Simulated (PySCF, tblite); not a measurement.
# C₃H₁₀BN₂P: geometry, infrared bands and NMR shifts

Aim: predict the infrared bands and NMR shifts of C₃H₁₀BN₂P (`CN(C)[B@@H-]([PH3+])C#N`).

The runs use tblite 0.8.0 and PySCF 2.14.0, with density-fitted response routines of our own; the level of theory stands in each step. All values are computed, except where a source is named. Atoms count from 0, in the outputs and in this text.

### Step 1. The molecule as given

17 atoms, charge 0, multiplicity 1; geometry from: force field or distance geometry start.

Bonds of the start (Å): C0–N1 1.46, N1–C2 1.47, N1–B3 1.57, B3–P4 1.90, B3–C5 1.55, C5–N6 1.16, C0–H7 1.12, C0–H8 1.11, C0–H9 1.10, C2–H10 1.12, C2–H11 1.11, C2–H12 1.12, B3–H13 1.20, P4–H14 1.41, P4–H15 1.40, P4–H16 1.40.

### Step 2. Relaxing the molecule with GFN2-xTB

The job: settings as JSON, then the geometry in Å.

```
{"job": {"kind": "relax", "xc": "GFN2-xTB", "basis": "xTB"}, "charge": 0, "multiplicity": 1}
C     -1.006600    -1.033200    -0.737100
N     -0.452800    -0.463200     0.492300
C     -1.512000     0.068500     1.354700
B      0.661000     0.610200     0.235700
P      2.252000    -0.233900    -0.363000
C      0.211300     1.688700    -0.775800
N     -0.115100     2.501800    -1.534200
H     -1.590400    -0.264900    -1.298700
H     -1.685300    -1.880900    -0.488400
H     -0.217900    -1.438500    -1.384100
H     -2.270700    -0.722300     1.572800
H     -1.113900     0.407900     2.328900
H     -2.045400     0.925000     0.866900
H      0.937900     1.150100     1.265700
H      3.358200     0.571900    -0.021600
H      2.202000    -0.379700    -1.757300
H      2.380600    -1.495800     0.233300
```

Launch:

```sh
$ OMP_NUM_THREADS=1 python probes_run.py task.json out
```

This one command runs all jobs of the session in turn.

Standard output:

```text
step      E/eV     max force
  0    -572.78780    1.462
  1    -572.84409    3.835
  2    -573.00548    0.969
  3    -573.08893    0.552
  4    -573.13474    0.590
  5    -573.16157    0.411
  6    -573.18283    0.312
  7    -573.19452    0.264
  8    -573.20765    0.271
  9    -573.21972    0.258
 10    -573.22942    0.217
 11    -573.23508    0.190
 12    -573.23868    0.178
 13    -573.24245    0.194
 14    -573.24695    0.215
 15    -573.25185    0.242
 16    -573.25602    0.187
 17    -573.25858    0.114
 18    -573.26002    0.087
 19    -573.26133    0.130
 20    -573.26312    0.168
 21    -573.26525    0.172
 22    -573.26710    0.141
 23    -573.26828    0.082
 24    -573.26922    0.075
 25    -573.27032    0.085
 26    -573.27178    0.126
 27    -573.27366    0.153
 28    -573.27581    0.132
 29    -573.27794    0.140
 30    -573.27969    0.102
 31    -573.28092    0.073
 32    -573.28195    0.082
 33    -573.28326    0.141
 34    -573.28495    0.165
 35    -573.28665    0.120
 36    -573.28804    0.080
 37    -573.28933    0.082
 38    -573.29079    0.140
 39    -573.29254    0.155
 40    -573.29429    0.112
 41    -573.29572    0.150
 42    -573.29693    0.159
 43    -573.29795    0.361
 44    -573.29974    0.107
 45    -573.30252    0.181
 46    -573.30409    0.134
 47    -573.30564    0.122
 48    -573.30836    0.148
 49    -573.31360    0.280
 50    -573.32210    0.349
 51    -573.33605    0.518
 52    -573.28821    1.455
 53    -573.37402    0.877
 54    -573.41224    0.585
 55    -573.48428    1.435
 56    -573.56126    0.826
 57    -573.60635    0.845
 58    -573.63394    1.093
 59    -573.66558    0.626
 60    -573.69602    0.458
 61    -573.73112    0.523
 62    -573.75797    0.597
 63    -573.77518    0.514
 64    -573.78728    0.411
 65    -573.80071    0.627
 66    -573.81206    0.392
 67    -573.81915    0.759
 68    -573.82459    0.145
 69    -573.82657    0.091
 70    -573.82770    0.135
 71    -573.82925    0.081
 72    -573.83055    0.081
 73    -573.83155    0.092
 74    -573.83249    0.106
 75    -573.83378    0.104
 76    -573.83561    0.112
 77    -573.83770    0.161
 78    -573.83952    0.228
 79    -573.84100    0.247
 80    -573.84237    0.218
 81    -573.84372    0.138
 82    -573.84518    0.113
 83    -573.84662    0.083
 84    -573.84779    0.071
 85    -573.84870    0.070
 86    -573.84957    0.074
 87    -573.85061    0.092
 88    -573.85187    0.092
 89    -573.85314    0.081
 90    -573.85422    0.077
 91    -573.85507    0.103
 92    -573.85604    0.132
 93    -573.85734    0.108
 94    -573.85931    0.110
 95    -573.86170    0.137
 96    -573.86463    0.191
 97    -573.86815    0.236
 98    -573.87170    0.272
 99    -573.87676    0.357
100    -573.88465    0.245
101    -573.89488    0.264
102    -573.90141    0.338
103    -573.90836    0.205
104    -573.91110    0.441
105    -573.91881    0.488
106    -573.92319    0.120
107    -573.92740    0.261
108    -573.93145    0.300
109    -573.93753    0.414
110    -573.94247    0.279
111    -573.94494    0.226
112    -573.94466    0.312
113    -573.95003    0.112
114    -573.95115    0.079
115    -573.95285    0.192
116    -573.95405    0.090
117    -573.95564    0.119
118    -573.95887    0.106
119    -573.96091    0.155
120    -573.96284    0.154
121    -573.96449    0.087
122    -573.96756    0.123
123    -573.96968    0.112
124    -573.97170    0.135
125    -573.97310    0.069
126    -573.97395    0.067
127    -573.97486    0.075
128    -573.97557    0.078
129    -573.97633    0.073
130    -573.97710    0.072
131    -573.97793    0.093
132    -573.97847    0.046
133    -573.97892    0.051
134    -573.97928    0.052
135    -573.97984    0.054
136    -573.98036    0.085
137    -573.98107    0.097
138    -573.98192    0.119
139    -573.98288    0.096
140    -573.98368    0.073
141    -573.98431    0.057
142    -573.98474    0.051
143    -573.98511    0.071
144    -573.98540    0.074
145    -573.98558    0.039
146    -573.98567    0.038
147    -573.98575    0.020
148    -573.98586    0.020
149    -573.98596    0.021
150    -573.98608    0.027
151    -573.98623    0.039
152    -573.98648    0.047
153    -573.98689    0.067
154    -573.98758    0.086
155    -573.98831    0.100
156    -573.98938    0.069
157    -573.99000    0.046
158    -573.99061    0.043
159    -573.99100    0.042
160    -573.99141    0.035
161    -573.99159    0.029
162    -573.99166    0.027
163    -573.99167    0.032
164    -573.99174    0.025
165    -573.99179    0.022
166    -573.99191    0.028
167    -573.99200    0.024
168    -573.99212    0.025
169    -573.99226    0.029
170    -573.99251    0.032
171    -573.99282    0.031
172    -573.99307    0.033
173    -573.99323    0.023
174    -573.99332    0.016
175    -573.99339    0.015
176    -573.99343    0.017
177    -573.99346    0.018
178    -573.99351    0.018
179    -573.99359    0.018
180    -573.99372    0.023
181    -573.99394    0.036
182    -573.99427    0.043
183    -573.99460    0.043
184    -573.99487    0.038
185    -573.99505    0.041
186    -573.99513    0.021
187    -573.99519    0.024
188    -573.99525    0.017
189    -573.99530    0.020
190    -573.99534    0.015
191    -573.99538    0.014
192    -573.99542    0.014
193    -573.99549    0.020
194    -573.99558    0.027
195    -573.99569    0.030
196    -573.99585    0.044
197    -573.99608    0.051
198    -573.99634    0.067
199    -573.99646    0.059
200    -573.99672    0.053
201    -573.99688    0.021
202    -573.99698    0.016
203    -573.99703    0.012
204    -573.99706    0.013
205    -573.99709    0.011
206    -573.99712    0.010
```

Along the way: (not every step is listed)

| step | energy from step 0 (eV) | largest force (eV/Å) |
| --- | --- | --- |
| 0 | 0.0000 | 1.4615 |
| 1 | -0.0563 | 3.8354 |
| 2 | -0.2177 | 0.9694 |
| 3 | -0.3011 | 0.5518 |
| 4 | -0.3469 | 0.5904 |
| 5 | -0.3738 | 0.4110 |
| 6 | -0.3950 | 0.3117 |
| 7 | -0.4067 | 0.2636 |
| 8 | -0.4198 | 0.2708 |
| 27 | -0.4859 | 0.1532 |
| 46 | -0.5163 | 0.1340 |
| 65 | -1.0129 | 0.6266 |
| 84 | -1.0600 | 0.0712 |
| 103 | -1.1206 | 0.2052 |
| 122 | -1.1798 | 0.1231 |
| 141 | -1.1965 | 0.0567 |
| 160 | -1.2036 | 0.0347 |
| 179 | -1.2058 | 0.0185 |
| 198 | -1.2085 | 0.0671 |
| 201 | -1.2091 | 0.0210 |
| 202 | -1.2092 | 0.0158 |
| 203 | -1.2092 | 0.0121 |
| 204 | -1.2093 | 0.0130 |
| 205 | -1.2093 | 0.0112 |
| 206 | -1.2093 | 0.0100 |

Distances of close pairs at the start and the end, largest changes first:

| bond | before (Å) | after (Å) | change (Å) |
| --- | --- | --- | --- |
| B3–P4 | 1.898 | 3.480 | +1.582 |
| N1–B3 | 1.568 | 1.377 | -0.191 |
| C2–H12 | 1.121 | 1.094 | -0.026 |
| C2–H10 | 1.117 | 1.094 | -0.023 |
| P4–H14 | 1.411 | 1.387 | -0.023 |
| B3–H13 | 1.195 | 1.172 | -0.023 |
| C0–H7 | 1.116 | 1.094 | -0.022 |
| N1–C2 | 1.466 | 1.444 | -0.022 |

The end geometry stands in the next job.

### Step 3. Vibrational analysis with GFN2-xTB

The job: settings as JSON, then the geometry in Å.

```
{"job": {"kind": "ir", "xc": "GFN2-xTB", "basis": "xTB"}, "charge": 0, "multiplicity": 1}
C     -1.245270    -0.484064    -0.889380
N     -0.818430     0.310513     0.240256
C     -1.306101    -0.228508     1.487827
B     -0.045257     1.445927     0.145711
P      2.086213    -1.302693     0.045956
C      0.469317     1.894009    -1.221737
N      0.894477     2.230909    -2.234891
H     -2.337688    -0.540856    -0.919877
H     -0.851325    -1.502361    -0.808007
H     -0.888349    -0.042593    -1.817059
H     -0.945234    -1.252758     1.620078
H     -0.958544     0.376048     2.320955
H     -2.400390    -0.247063     1.494886
H      0.250454     2.062328     1.097773
H      2.575881    -0.185828     0.707027
H      2.157483    -0.676150    -1.189111
H      3.355767    -1.844831    -0.090319
```

Standard output:

```text
mode    cm-1     km/mol
  1      18.8      2.34
  2      52.0      2.23
  3      73.1     10.28
  4      75.4      1.15
  5     106.1      6.84
  6     123.3      1.58
  7     138.0     13.41
  8     138.8      6.02
  9     171.7      0.15
 10     194.4      2.05
 11     348.5      3.16
 12     356.9     15.40
 13     399.5      0.19
 14     405.9      0.97
 15     511.5      1.38
 16     741.4     61.86
 17     846.6      3.02
 18     907.3      2.44
 19    1037.2     10.53
 20    1057.3      0.20
 21    1085.1      0.34
 22    1132.8      3.88
 23    1137.6      0.98
 24    1149.2      5.29
 25    1152.0      3.23
 26    1164.0     44.80
 27    1223.4     22.95
 28    1411.4      0.70
 29    1418.5      1.54
 30    1465.7      9.36
 31    1468.2      1.76
 32    1476.6      4.27
 33    1479.5     14.74
 34    1529.5     76.44
 35    2287.6     60.12
 36    2349.3     58.27
 37    2390.2    136.78
 38    2396.2    118.38
 39    2622.6    122.56
 40    2937.9     52.95
 41    2942.4     35.29
 42    2958.4     13.92
 43    2965.2     66.90
 44    3044.2     11.95
 45    3053.7     20.03
```

Which atoms move in the most intense modes:

| cm⁻¹ | km/mol | atoms |
| --- | --- | --- |
| 741 | 61.9 | H13 62 %, B3 31 % |
| 1530 | 76.4 | N1 39 %, B3 23 % |
| 2288 | 60.1 | H14 34 %, H16 33 %, H15 30 % |
| 2349 | 58.3 | C5 58 %, N6 41 % |
| 2390 | 136.8 | H16 56 %, H14 40 % |
| 2396 | 118.4 | H15 66 %, H14 23 % |
| 2623 | 122.6 | H13 92 % |
| 2965 | 66.9 | H10 46 %, H12 27 %, H7 15 % |

The optimised geometry no longer has the bonds of the starting formula, so what follows describes that rearranged structure.

### Step 4. Chemical shifts: PBE0/pcSseg-1

Same as in step 3 but for these lines:

```diff
@@ -1,2 +1,2 @@
-{"job": {"kind": "ir", "xc": "GFN2-xTB", "basis": "xTB"}, "charge": 0, "multiplicity": 1}
+{"job": {"kind": "nmr", "xc": "PBE0", "basis": "pcSseg-1"}, "charge": 0, "multiplicity": 1}
 C     -1.245270    -0.484064    -0.889380
```

Level: GIAO PBE0/pcSseg-1 NMR shielding, non-relativistic, gas phase.

Standard output:

```text
coarse grid: 14296 points
cycle   1  E = -595.4950947118  dE =  4.853e-01  |g| = 3.378e-01  |ddm| = 3.408e+00
cycle   2  E = -595.4508724965  dE =  4.422e-02  |g| = 5.818e-01  |ddm| = 6.821e-01
cycle   3  E = -595.5224696106  dE = -7.160e-02  |g| = 1.292e-01  |ddm| = 3.824e-01
cycle   4  E = -595.5262641371  dE = -3.795e-03  |g| = 2.987e-02  |ddm| = 1.159e-01
cycle   5  E = -595.5264625812  dE = -1.984e-04  |g| = 8.783e-03  |ddm| = 2.776e-02
cycle   6  E = -595.5264789246  dE = -1.634e-05  |g| = 3.891e-03  |ddm| = 8.933e-03
cycle   7  E = -595.5264820035  dE = -3.079e-06  |g| = 8.772e-04  |ddm| = 2.548e-03
final grid: 132464 points
cycle   8  E = -595.5637480431  dE = -3.841e-05  |g| = 7.112e-03  |ddm| = 2.952e-02
cycle   9  E = -595.5637444745  dE =  3.569e-06  |g| = 8.177e-03  |ddm| = 1.207e-02
cycle  10  E = -595.5637602557  dE = -1.578e-05  |g| = 1.795e-03  |ddm| = 6.530e-03
cycle  11  E = -595.5637609698  dE = -7.141e-07  |g| = 3.480e-04  |ddm| = 1.211e-03
cycle  12  E = -595.5637609866  dE = -1.681e-08  |g| = 2.122e-04  |ddm| = 3.123e-04
cycle  13  E = -595.5637609956  dE = -8.970e-09  |g| = 5.636e-05  |ddm| = 1.407e-04
cycle  14  E = -595.5637609963  dE = -7.154e-10  |g| = 7.370e-06  |ddm| = 4.608e-05
converged SCF energy = -595.5637609963

GIAO shielding tensors (ppm)
atom      isotropic    diamagn.    paramagn.     s11        s22        s33       span
  0 C      141.846     249.144    -107.299    121.683    122.997    180.856     59.173
  1 N      108.630     325.636    -217.006    -42.902    136.649    232.144    275.046
  2 C      140.848     245.302    -104.455    116.423    121.912    184.208     67.785
  3 B       76.301     198.755    -122.454     34.981     82.430    111.492     76.511
  4 P      602.677     968.951    -366.274    554.751    622.047    631.234     76.483
  5 C       56.445     263.903    -207.458    -62.187    -58.449    289.972    352.159
  6 N      -91.750     339.518    -431.268   -271.763   -244.030    240.543    512.306
  7 H       28.985      29.746      -0.761     25.265     26.613     35.077      9.813
  8 H       28.588      31.557      -2.968     24.694     28.516     32.555      7.861
  9 H       27.686      32.601      -4.916     23.835     27.782     31.440      7.604
 10 H       28.615      29.781      -1.166     24.577     27.977     33.292      8.715
 11 H       28.384      29.727      -1.342     24.789     26.828     33.536      8.747
 12 H       28.809      28.329       0.480     24.960     26.396     35.071     10.111
 13 H       27.553      31.476      -3.923     25.739     27.387     29.533      3.795
 14 H       30.296      32.030      -1.734     24.973     28.898     37.017     12.043
 15 H       29.879      32.905      -3.026     24.559     28.402     36.675     12.116
 16 H       30.205      29.799       0.406     25.186     26.065     39.362     14.176
```

Run time: 52 s. Hardware: 1 thread of Arm Neoverse N1, shared host; peak memory 0.8 GiB.

Shifts follow as δ = σ(reference) − σ, with reference shieldings (ppm) from runs at the same level and on the same kind of geometry: 1H TMS 31.72, 13C TMS 186.9, 15N NH3 267.7, 31P H3PO4 318.4, 11B BF3·OEt2 100.1. The references are single molecules in the gas phase, so shifts against H2O, NH3 or PH3 are not on the usual liquid scales. Each atom is listed at this fixed geometry, with no averaging over motion; a spectrum would average atoms that exchange fast.

| atoms | σ (ppm) | δ (ppm) |
| --- | --- | --- |
| C5 | 56.4 | 130.5 |
| C2 | 140.8 | 46.1 |
| C0 | 141.8 | 45.1 |
| H13 | 27.55 | 4.16 |
| H9 | 27.69 | 4.03 |
| H11 | 28.38 | 3.33 |
| H8 | 28.59 | 3.13 |
| H10 | 28.62 | 3.10 |
| H12 | 28.81 | 2.91 |
| H7 | 28.98 | 2.73 |
| H15 | 29.88 | 1.84 |
| H16 | 30.20 | 1.51 |
| H14 | 30.30 | 1.42 |
| N6 | -91.8 | 359.5 |
| N1 | 108.6 | 159.1 |
| B3 | 76.3 | 23.8 |
| P4 | 602.7 | -284.3 |

The run also stored atomic charges by several schemes (e):

| atoms | Mulliken | IAO | Hirshfeld | ESP fit |
| --- | --- | --- | --- | --- |
| C0 | -0.11 | -0.31 | -0.06 | -0.23 |
| N1 | -0.61 | -0.16 | -0.07 | 0.00 |
| C2 | -0.07 | -0.30 | -0.06 | -0.13 |
| B3 | 0.33 | 0.02 | 0.13 | -0.05 |
| P4 | -0.16 | 0.01 | 0.05 | -0.22 |
| C5 | -0.12 | 0.03 | 0.01 | 0.31 |
| N6 | -0.24 | -0.22 | -0.21 | -0.45 |

Mayer bond orders: C0–N1 0.95, N1–C2 0.94, N1–B3 1.36, B3–P4 0.02, B3–C5 0.91, C5–N6 2.91.

The fields below are evaluated on a grid from the run's orbitals.

Frontier orbitals at PBE0/pcSseg-1, with the share of their density that lies nearest to each atom:

| orbital | energy (eV) | lies on |
| --- | --- | --- |
| HOMO | -7.91 | P4 46 %; N1 16 %; H16 8 % |
| LUMO | -1.27 | B3 31 %; N6 21 %; C5 15 % |

ELF in a plane through or near 5 of the atoms.

Values, 10 rows by 14 columns:
```
0.00 0.00 0.00 0.00 0.00 0.00 0.00 0.00 0.00 0.00 0.00 0.00 0.00 0.00
0.00 0.00 0.00 0.00 0.00 0.00 0.00 0.00 0.00 0.00 0.00 0.00 0.00 0.00
0.00 0.00 0.02 0.10 0.07 0.29 0.16 0.00 0.20 0.03 0.00 0.00 0.00 0.00
0.00 0.01 0.86 0.93 0.47 0.79 0.79 0.19 1.00 0.73 0.11 0.03 0.00 0.00
0.00 0.00 0.12 0.28 0.43 0.44 0.23 0.20 0.55 0.58 1.00 0.95 0.00 0.00
0.00 0.00 0.01 0.25 0.66 0.07 0.14 0.81 0.38 0.21 0.22 0.08 0.00 0.00
0.00 0.00 0.00 0.00 0.03 0.48 0.70 0.24 0.34 0.14 0.00 0.00 0.00 0.00
0.00 0.00 0.00 0.05 0.70 0.51 0.84 0.50 0.02 0.00 0.00 0.00 0.00 0.00
0.00 0.00 0.00 0.02 0.79 0.94 0.67 0.13 0.00 0.00 0.00 0.00 0.00 0.00
0.00 0.00 0.00 0.00 0.00 0.05 0.01 0.00 0.00 0.00 0.00 0.00 0.00 0.00
```
The map spans 11.9 Å across and 11.1 Å up, centred on the molecule. Atoms in the plane (x, y in Å): N1 (0.9, -0.2), C2 (1.7, 1.0), N6 (-1.4, -2.9), H10 (1.3, 1.8), H12 (2.7, 0.8).

On the surface of density 0.002 e/bohr³ the electrostatic potential runs from -1.76 V near N6 to 1.05 V near H12.

### Step 5. Results

| quantity | value |
| --- | --- |
| strongest single infrared mode (GFN2-xTB) | 2390 cm⁻¹, 137 km/mol |
| zero-point energy (GFN2-xTB) | 80.0 kcal/mol |
| 13C shifts against TMS (PBE0/pcSseg-1) | 130.5, 46.1, 45.1 ppm |
| 1H shifts against TMS (PBE0/pcSseg-1) | 4.16, 4.03, 3.33, 3.13, 3.10, 2.91, 2.73, 1.84, 1.51, 1.42 ppm |
| 15N shifts against NH3 (PBE0/pcSseg-1) | 359.5, 159.1 ppm |
| 11B shifts against BF3·OEt2 (PBE0/pcSseg-1) | 23.8 ppm |
| 31P shifts against H3PO4 (PBE0/pcSseg-1) | -284.3 ppm |
| surface potential, least and greatest | -1.76 V and 1.05 V |

**Reading.** The optimisation took 206 steps and gained 1.209 eV; among the bonded pairs, B3–P4 changed most, from 1.898 to 3.480 Å. No mode is imaginary among the 45: a minimum at this level. The strongest single mode, at 2390 cm⁻¹, moves mainly H16 and H14. Unscaled tight-binding wavenumbers are off by several per cent, some by more. Its intensities can rank the bands wrongly. The structure rearranged or came apart on optimisation; the results belong to the end geometry, not to the formula as drawn. Shifts at one fixed geometry are not the observed spectrum, which averages over the motion. At PBE0/pcSseg-1: Shielding is most anisotropic at N6 (span 512 ppm, paramagnetic term -431 ppm). At PBE0/pcSseg-1, counted by nearest atom on the grid, the HOMO lies on P4 46 %; N1 16 %, the LUMO on B3 31 %; N6 21 %.
